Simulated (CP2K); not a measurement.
**CH3NOTe (SMILES [H]/N=C(/O)[TeH]) at GFN2-xTB**

Aim: the energy difference between two shapes of CH3NOTe at GFN2-xTB, from 2 runs. 

The results are computed with CP2K 2026.2.

4 further runs of the same task are left out: 2 that didn't finish, 2 set aside as unsound or not needed.

## 1. The system as given

CH3NOTe: 7 atoms, total charge 0, spin state singlet. SMILES: `[H]/N=C(/O)[TeH]`. The shape comes from GFN2-xTB, which is rough for such elements, and wasn't checked as a minimum. This is one conformer, not always the lowest.

Bond lengths: N1–C2 1.250 Å, C2–O3 1.336 Å, C2–Te4 2.137 Å, N1–H5 1.010 Å, O3–H6 0.970 Å, Te4–H7 1.648 Å. Angles: N1–C2–O3 120.2°, N1–C2–Te4 133.1°, O3–C2–Te4 106.6°, C2–N1–H5 117.2°, C2–O3–H6 109.3°, C2–Te4–H7 91.8°.

## 2. Energy and gradient at GFN2-xTB

Input file molecule.inp:

```
&GLOBAL
 PROJECT_NAME molecule
 RUN_TYPE ENERGY_FORCE
 PRINT_LEVEL MEDIUM
&END
&FORCE_EVAL
 METHOD QUICKSTEP
 &DFT
  CHARGE 0
  MULTIPLICITY 1
  &QS
   METHOD XTB
   EPS_DEFAULT 1.0E-10
   &XTB
    GFN_TYPE TBLITE
    &TBLITE
     METHOD GFN2
    &END
    CHECK_ATOMIC_CHARGES F
   &END
  &END
  &POISSON
   PERIODIC NONE
   POISSON_SOLVER ANALYTIC
  &END
  &SCF
   SCF_GUESS ATOMIC
   EPS_SCF 1.0E-07
   MAX_SCF 150
   ADDED_MOS 4
   &DIAGONALIZATION
    ALGORITHM STANDARD
   &END
   &MIXING
    METHOD DIRECT_P_MIXING
    ALPHA 0.4
   &END
   &SMEAR ON
    METHOD FERMI_DIRAC
    ELECTRONIC_TEMPERATURE [K] 300
   &END
  &END
  &PRINT
   &MOMENTS
    PERIODIC F
    REFERENCE COM
    MAX_MOMENT 1
   &END
   &MO ON
    ENERGIES T
    OCCUPATION_NUMBERS T
    NDIGITS 6
    &EACH
     QS_SCF 0
    &END
    ADD_LAST NUMERIC
   &END
   &HIRSHFELD OFF
   &END
  &END
 &END
 &SUBSYS
  &CELL
   ABC [angstrom] 12.5 12.6 13.3
   PERIODIC NONE
  &END
  &COORD
   N      0.550920    -0.963900    -0.502350
   C      0.133960    -0.075970     0.272320
   O      0.508480    -0.071690     1.554970
   Te    -1.164890     1.600620     0.009240
   H      0.238420    -0.923980    -1.462090
   H      1.101600    -0.821760     1.717550
   H     -1.368500     1.256680    -1.589630
  &END
  &TOPOLOGY
   &CENTER_COORDINATES
   &END
  &END
 &END
 &PRINT
  &FORCES ON
  &END
 &END
&END
```

Command:

```console
$ OMP_NUM_THREADS=1 cp2k.psmp -i molecule.inp > molecule.out 2>&1
```

Standard output:

```text
CP2K| version string:                                       CP2K version 2026.2
[...]
 GLOBAL| Method name                                                        CP2K
[...]
 GLOBAL| Run type                                                   ENERGY_FORCE
[...]
                             - Atoms:                                          7
[...]
                             - Spherical basis functions:                     24
[...]
 Number of electrons:                                                         24
[...]
  *** SCF run converged in    20 steps ***
[...]
  Fermi energy:                                                -0.25033969615415
[...]
 TB_DIPOLE| Moment [Debye]         -0.23276970       0.25687933      -0.16050778
 TB_DIPOLE| Derivative [a.u.]       0.00000000       0.00000000       0.00000000
[...]
 ENERGY| Total FORCE_EVAL ( QS ) energy [hartree]            -13.719671266683706
 FORCES| Atomic forces [hartree/bohr]
 FORCES|   Atom     x               y               z               |f|
 FORCES|      1 -2.20688786E-05  8.62902006E-05 -1.98719826E-05   9.12574918E-05
 FORCES|      2  4.89011400E-05 -1.29274746E-04  1.48681173E-04   2.03000918E-04
 FORCES|      3 -5.36871191E-05  2.45088483E-05 -1.66451432E-04   1.76604274E-04
 FORCES|      4  2.11131717E-05 -1.29322250E-05 -1.94069100E-04   1.95642082E-04
 FORCES|      5  1.39660936E-05 -2.46235556E-07 -2.07821498E-05   2.50401708E-05
 FORCES|      6 -2.35702825E-05  2.69539188E-05  2.26346631E-05   4.23603580E-05
 FORCES|      7  1.53458749E-05  4.70023888E-06  2.29858828E-04   2.30418465E-04
 FORCES| Sum     9.71377384E-17  1.98168440E-16 -1.04083409E-16
 FORCES| Total atomic force                                       2.44007842E-16
[...]
```

Run time: 0.92 s. Hardware: 1 thread of Intel Xeon Platinum 8488C (Sapphire Rapids), shared host; peak memory 0.19 GiB.

## 3. The distorted shape, same level

Input file calc.inp:

```
&GLOBAL
   PROJECT calc
   RUN_TYPE ENERGY_FORCE
   PRINT_LEVEL MEDIUM
&END GLOBAL

&FORCE_EVAL
   METHOD Quickstep
   &DFT
      &QS
         METHOD XTB
         EPS_DEFAULT 1.0E-10
         &XTB
            GFN_TYPE TBLITE
            &TBLITE
               METHOD GFN2
            &END TBLITE
            CHECK_ATOMIC_CHARGES F
         &END XTB
      &END QS
      &POISSON
         PERIODIC NONE
         POISSON_SOLVER ANALYTIC
      &END POISSON
      &SCF
         SCF_GUESS ATOMIC
         EPS_SCF 1.0E-07
         MAX_SCF 150
         ADDED_MOS 4
         &DIAGONALIZATION
            ALGORITHM STANDARD
         &END DIAGONALIZATION
         &MIXING
            METHOD DIRECT_P_MIXING
            ALPHA 0.4
         &END MIXING
         &SMEAR ON
            METHOD FERMI_DIRAC
            ELECTRONIC_TEMPERATURE [K] 300
         &END SMEAR
      &END SCF
      &PRINT
         &MOMENTS
            PERIODIC F
            REFERENCE COM
            MAX_MOMENT 1
         &END MOMENTS
         &MO ON
            ENERGIES T
            OCCUPATION_NUMBERS T
            NDIGITS 6
            &EACH
               QS_SCF 0
            &END EACH
            ADD_LAST NUMERIC
         &END MO
         &HIRSHFELD OFF
         &END HIRSHFELD
      &END PRINT
   &END DFT
   &SUBSYS
      &CELL
         ABC 12.6 12.7 13.3
         PERIODIC NONE
      &END CELL
      &COORD
         N      0.546529    -0.975957    -0.547186
         C      0.102441    -0.100857     0.216694
         O      0.499845    -0.034906     1.563067
         Te    -1.238891     1.706573     0.037724
         H      0.253978    -0.992089    -1.486917
         H      1.190074    -0.805779     1.720629
         H     -1.423521     1.113306    -1.590291
      &END COORD
      &TOPOLOGY
         &CENTER_COORDINATES
         &END CENTER_COORDINATES
      &END TOPOLOGY
   &END SUBSYS
   &PRINT
      &FORCES ON
      &END FORCES
   &END PRINT
&END FORCE_EVAL
```

Command:

```console
$ OMP_NUM_THREADS=1 cp2k.psmp -i calc.inp -o calc.out
```

Standard output:

```text
CP2K| version string:                                       CP2K version 2026.2
[...]
 GLOBAL| Method name                                                        CP2K
[...]
 GLOBAL| Run type                                                   ENERGY_FORCE
[...]
                             - Atoms:                                          7
[...]
                             - Spherical basis functions:                     24
[...]
 Number of electrons:                                                         24
[...]
  *** SCF run converged in    19 steps ***
[...]
  Fermi energy:                                                -0.27266333817454
[...]
 TB_DIPOLE| Moment [Debye]          0.03154747      -0.12077320      -0.41280522
 TB_DIPOLE| Derivative [a.u.]       0.00000000       0.00000000       0.00000000
[...]
 ENERGY| Total FORCE_EVAL ( QS ) energy [hartree]            -13.704384195784929
 FORCES| Atomic forces [hartree/bohr]
 FORCES|   Atom     x               y               z               |f|
 FORCES|      1  2.91322096E-03  5.33144942E-03  2.78876149E-02   2.85417286E-02
 FORCES|      2  2.82819279E-03  2.28673915E-02  4.47559356E-02   5.03389515E-02
 FORCES|      3  2.06839428E-02 -4.17341354E-02 -4.04954805E-02   6.17207217E-02
 FORCES|      4  1.43610406E-02 -3.40694461E-02 -2.29056129E-02   4.34929161E-02
 FORCES|      5 -7.31505254E-03  1.21636275E-03 -2.02010201E-02   2.15190786E-02
 FORCES|      6 -3.15880614E-02  3.45857249E-02 -6.05316990E-03   4.72294278E-02
 FORCES|      7 -1.88328327E-03  1.18026530E-02  1.70117330E-02   2.07905852E-02
 FORCES| Sum     1.38344197E-16 -3.60822483E-16  7.28583860E-17
 FORCES| Total atomic force                                       3.93243341E-16
[...]
```

Run time: 0.92 s. Hardware: 1 thread of Intel Xeon Platinum 8488C (Sapphire Rapids), shared host; peak memory 0.19 GiB.

## 4. Summary of results

Level: GFN2-xTB.

```
                                                  quantity         value
                                 first shape: total energy  -13.71967 Eh
    first shape: dipole moment (from atomic charges alone)        0.38 D
                                  first shape: HOMO energy     -10.02 eV
                                  first shape: LUMO energy      -5.92 eV
                                first shape: HOMO–LUMO gap       4.10 eV
                     first shape: largest force on an atom    0.012 eV/Å
                             distorted shape: total energy  -13.70438 Eh
distorted shape: dipole moment (from atomic charges alone)        0.43 D
                              distorted shape: HOMO energy      -9.94 eV
                              distorted shape: LUMO energy      -6.52 eV
                            distorted shape: HOMO–LUMO gap       3.42 eV
                 distorted shape: largest force on an atom    3.174 eV/Å
                    energy change with the atoms displaced      0.416 eV
```

What this shows: With the atoms displaced the energy rises by 0.42 eV (9.6 kcal/mol). The dipole (first shape) comes from point charges on the atoms alone, without atomic dipoles, so it is partial. The dipole (distorted shape) comes from point charges on the atoms alone, without atomic dipoles, so it is partial.
